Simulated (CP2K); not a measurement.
**AM1 run of GeH2SO (SMILES [OH][Ge][SH])**

What is the energy difference between two shapes of GeH2SO at AM1? 

The calculation is run with CP2K 2026.2.

5 further runs of the same task are left out: 2 that didn't finish, 3 set aside as unsound or not needed.

## Step 1: The molecule

GeH2SO: 5 atoms, total charge 0, spin state singlet. As SMILES, `[OH][Ge][SH]`. Geometry: relaxed at PBE0-D4/def2-TZVP. This is one conformer, not always the lowest.

Bond lengths: O1–Ge2 1.782 Å, Ge2–S3 2.260 Å, O1–H4 0.961 Å, S3–H5 1.343 Å. Angles: O1–Ge2–S3 97.9°, Ge2–O1–H4 117.4°, Ge2–S3–H5 93.6°.

## Step 2: A single-point energy at AM1

Input file qs.inp:

```
&GLOBAL
    PROJECT_NAME qs
    RUN_TYPE ENERGY
    PRINT_LEVEL MEDIUM
&END GLOBAL

&FORCE_EVAL
    METHOD QUICKSTEP
    &DFT
        &QS
            METHOD AM1
            EPS_DEFAULT 1.0E-10
            &SE
                &COULOMB
                    CUTOFF [angstrom] 50
                    RC_RANGE [angstrom] 0
                &END COULOMB
                &EXCHANGE
                    CUTOFF [angstrom] 50
                    RC_RANGE [angstrom] 0
                &END EXCHANGE
            &END SE
        &END QS
        &POISSON
            PERIODIC NONE
            POISSON_SOLVER ANALYTIC
        &END POISSON
        &SCF
            SCF_GUESS ATOMIC
            EPS_SCF 1.0E-07
            MAX_SCF 40
            &OT
                MINIMIZER DIIS
                PRECONDITIONER FULL_SINGLE_INVERSE
            &END OT
            &OUTER_SCF
                EPS_SCF 1.0E-07
                MAX_SCF 10
            &END OUTER_SCF
        &END SCF
        &PRINT
            &MOMENTS
                PERIODIC F
                REFERENCE COM
                MAX_MOMENT 1
            &END MOMENTS
            &MO_CUBES
                NLUMO 5
                NHOMO -1
                WRITE_CUBE F
            &END MO_CUBES
            &HIRSHFELD OFF
            &END HIRSHFELD
        &END PRINT
    &END DFT
    &SUBSYS
        &CELL
            ABC 12.9 13.2 11.2
            PERIODIC NONE
        &END CELL
        &COORD
            UNIT bohr
            O     -2.5435714    -1.8921828     0.7555125
            Ge    -1.6958402     1.1884488    -0.3102930
            S      2.5384691     0.6358928    -0.3898505
            H     -1.1952518    -3.0711829     1.0608922
            H      2.9908695     2.9997513    -1.1944959
        &END COORD
        &TOPOLOGY
            &CENTER_COORDINATES
            &END CENTER_COORDINATES
        &END TOPOLOGY
    &END SUBSYS
&END FORCE_EVAL
```

On the command line:

```console
$ OMP_NUM_THREADS=1 cp2k.psmp -i qs.inp > qs.out 2>&1
```

The program printed:

```text
CP2K| version string:                                       CP2K version 2026.2
[...]
 GLOBAL| Method name                                                        CP2K
[...]
 GLOBAL| Run type                                                         ENERGY
[...]
                             - Atoms:                                          5
[...]
                             - Spherical basis functions:                     14
[...]
 Number of electrons:                                                         18
[...]
     1 OT DIIS     0.80E-01    0.0     0.43016085       -20.9496569246 -2.09E+01
[...]
    12 OT DIIS     0.80E-01    0.0     0.00000009       -22.9537704398 -9.73E-13
  *** SCF run converged in    12 steps ***
  Core-core repulsion energy [eV]:                            671.69557661103647
  Core Hamiltonian energy [eV]:                             -1046.00006386291579
  Two-electron integral energy [eV]:                         -500.59874227949604
  Electronic energy [eV]:                                   -1296.29943500266381
  Total energy [eV]:                                         -624.60385839162723
  Atomic reference energy [eV]:                               623.19494655520157
  Heat of formation [kcal/mol]:                               -32.49028136902172
[...]
 SE_DIPOLE| Moment [Debye]          0.95812081      -1.53818396       0.44566774
 SE_DIPOLE| Derivative [a.u.]       0.00000000       0.00000000       0.00000000
 *** WARNING in qs_scf_post_se.F:140 :: Printing of MO cube files not ***
 *** implemented for Semi-Empirical method.                           ***
 ENERGY| Total FORCE_EVAL ( QS ) energy [hartree]            -22.953770439761577
[...]
```

It took 0.86 s on 1 thread of Arm Neoverse N1, shared host; peak memory 0.14 GiB.

## Step 3: The distorted shape

Input file job.inp:

```
&GLOBAL
    PROJECT_NAME job
    RUN_TYPE ENERGY
    PRINT_LEVEL MEDIUM
&END

&FORCE_EVAL
    METHOD QUICKSTEP
    &DFT
        # Quickstep
        &QS
            METHOD AM1
            EPS_DEFAULT 1.0E-10
            &SE
                &COULOMB
                    CUTOFF [angstrom] 50
                    RC_RANGE [angstrom] 0
                &END
                &EXCHANGE
                    CUTOFF [angstrom] 50
                    RC_RANGE [angstrom] 0
                &END
            &END
        &END
        &POISSON
            PERIODIC NONE
            POISSON_SOLVER ANALYTIC
        &END
        &SCF
            SCF_GUESS ATOMIC
            EPS_SCF 1.0E-07
            MAX_SCF 40
            &OT
                MINIMIZER DIIS
                PRECONDITIONER FULL_SINGLE_INVERSE
            &END
            &OUTER_SCF
                EPS_SCF 1.0E-07
                MAX_SCF 10
            &END
        &END
        &PRINT
            &MOMENTS
                PERIODIC F
                REFERENCE COM
                MAX_MOMENT 1
            &END
            &MO_CUBES
                NLUMO 5
                NHOMO -1
                WRITE_CUBE F
            &END
            &HIRSHFELD OFF
            &END
        &END
    &END
    # structure
    &SUBSYS
        # box in angstrom
        &CELL
            ABC 12.9 13.2 11.2
            PERIODIC NONE
        &END
        &COORD
            UNIT bohr
            O     -2.5173420    -1.9650676     0.7838452
            Ge    -1.7010502     1.1268834    -0.2617460
            S      2.4935087     0.6677687    -0.3923733
            H     -1.1490631    -3.0920171     1.0723326
            H      2.9255625     3.0005336    -1.2106096
        &END
        &TOPOLOGY
            &CENTER_COORDINATES
            &END
        &END
    &END
&END
```

On the command line:

```console
$ OMP_NUM_THREADS=1 cp2k.psmp -i job.inp > job.out 2>&1
```

The program printed:

```text
CP2K| version string:                                       CP2K version 2026.2
[...]
 GLOBAL| Method name                                                        CP2K
[...]
 GLOBAL| Run type                                                         ENERGY
[...]
                             - Atoms:                                          5
[...]
                             - Spherical basis functions:                     14
[...]
 Number of electrons:                                                         18
[...]
     1 OT DIIS     0.80E-01    0.0     0.43114665       -20.9353686845 -2.09E+01
[...]
    14 OT DIIS     0.80E-01    0.0     0.00000007       -22.9536430136 -3.87E-13
  *** SCF run converged in    14 steps ***
  Core-core repulsion energy [eV]:                            674.64563268285906
  Core Hamiltonian energy [eV]:                             -1045.84415515487467
  Two-electron integral energy [eV]:                         -506.80373695323073
  Electronic energy [eV]:                                   -1299.24602363148983
  Total energy [eV]:                                         -624.60039094863089
  Atomic reference energy [eV]:                               623.19494655520157
  Heat of formation [kcal/mol]:                               -32.41032022761389
[...]
 SE_DIPOLE| Moment [Debye]          0.86295878      -1.48007812       0.42219220
 SE_DIPOLE| Derivative [a.u.]       0.00000000       0.00000000       0.00000000
 *** WARNING in qs_scf_post_se.F:140 :: Printing of MO cube files not ***
 *** implemented for Semi-Empirical method.                           ***
 ENERGY| Total FORCE_EVAL ( QS ) energy [hartree]            -22.953643013570588
[...]
```

It took 0.91 s on 1 thread of Arm Neoverse N1, shared host; peak memory 0.14 GiB.

## Step 4: Results

Level: AM1.

| quantity | value |
| --- | --- |
| first shape: total energy | -22.95377 Eh |
| first shape: dipole moment | 1.87 D |
| first shape: heat of formation | -32.5 kcal/mol |
| distorted shape: total energy | -22.95364 Eh |
| distorted shape: dipole moment | 1.76 D |
| distorted shape: heat of formation | -32.4 kcal/mol |
| energy change with the atoms displaced | 0.003 eV |

In words: With the atoms displaced the energy rises by 0.00 eV (0.3 kJ/mol). The first shape isn't relaxed at this level, so the change isn't measured from a minimum.
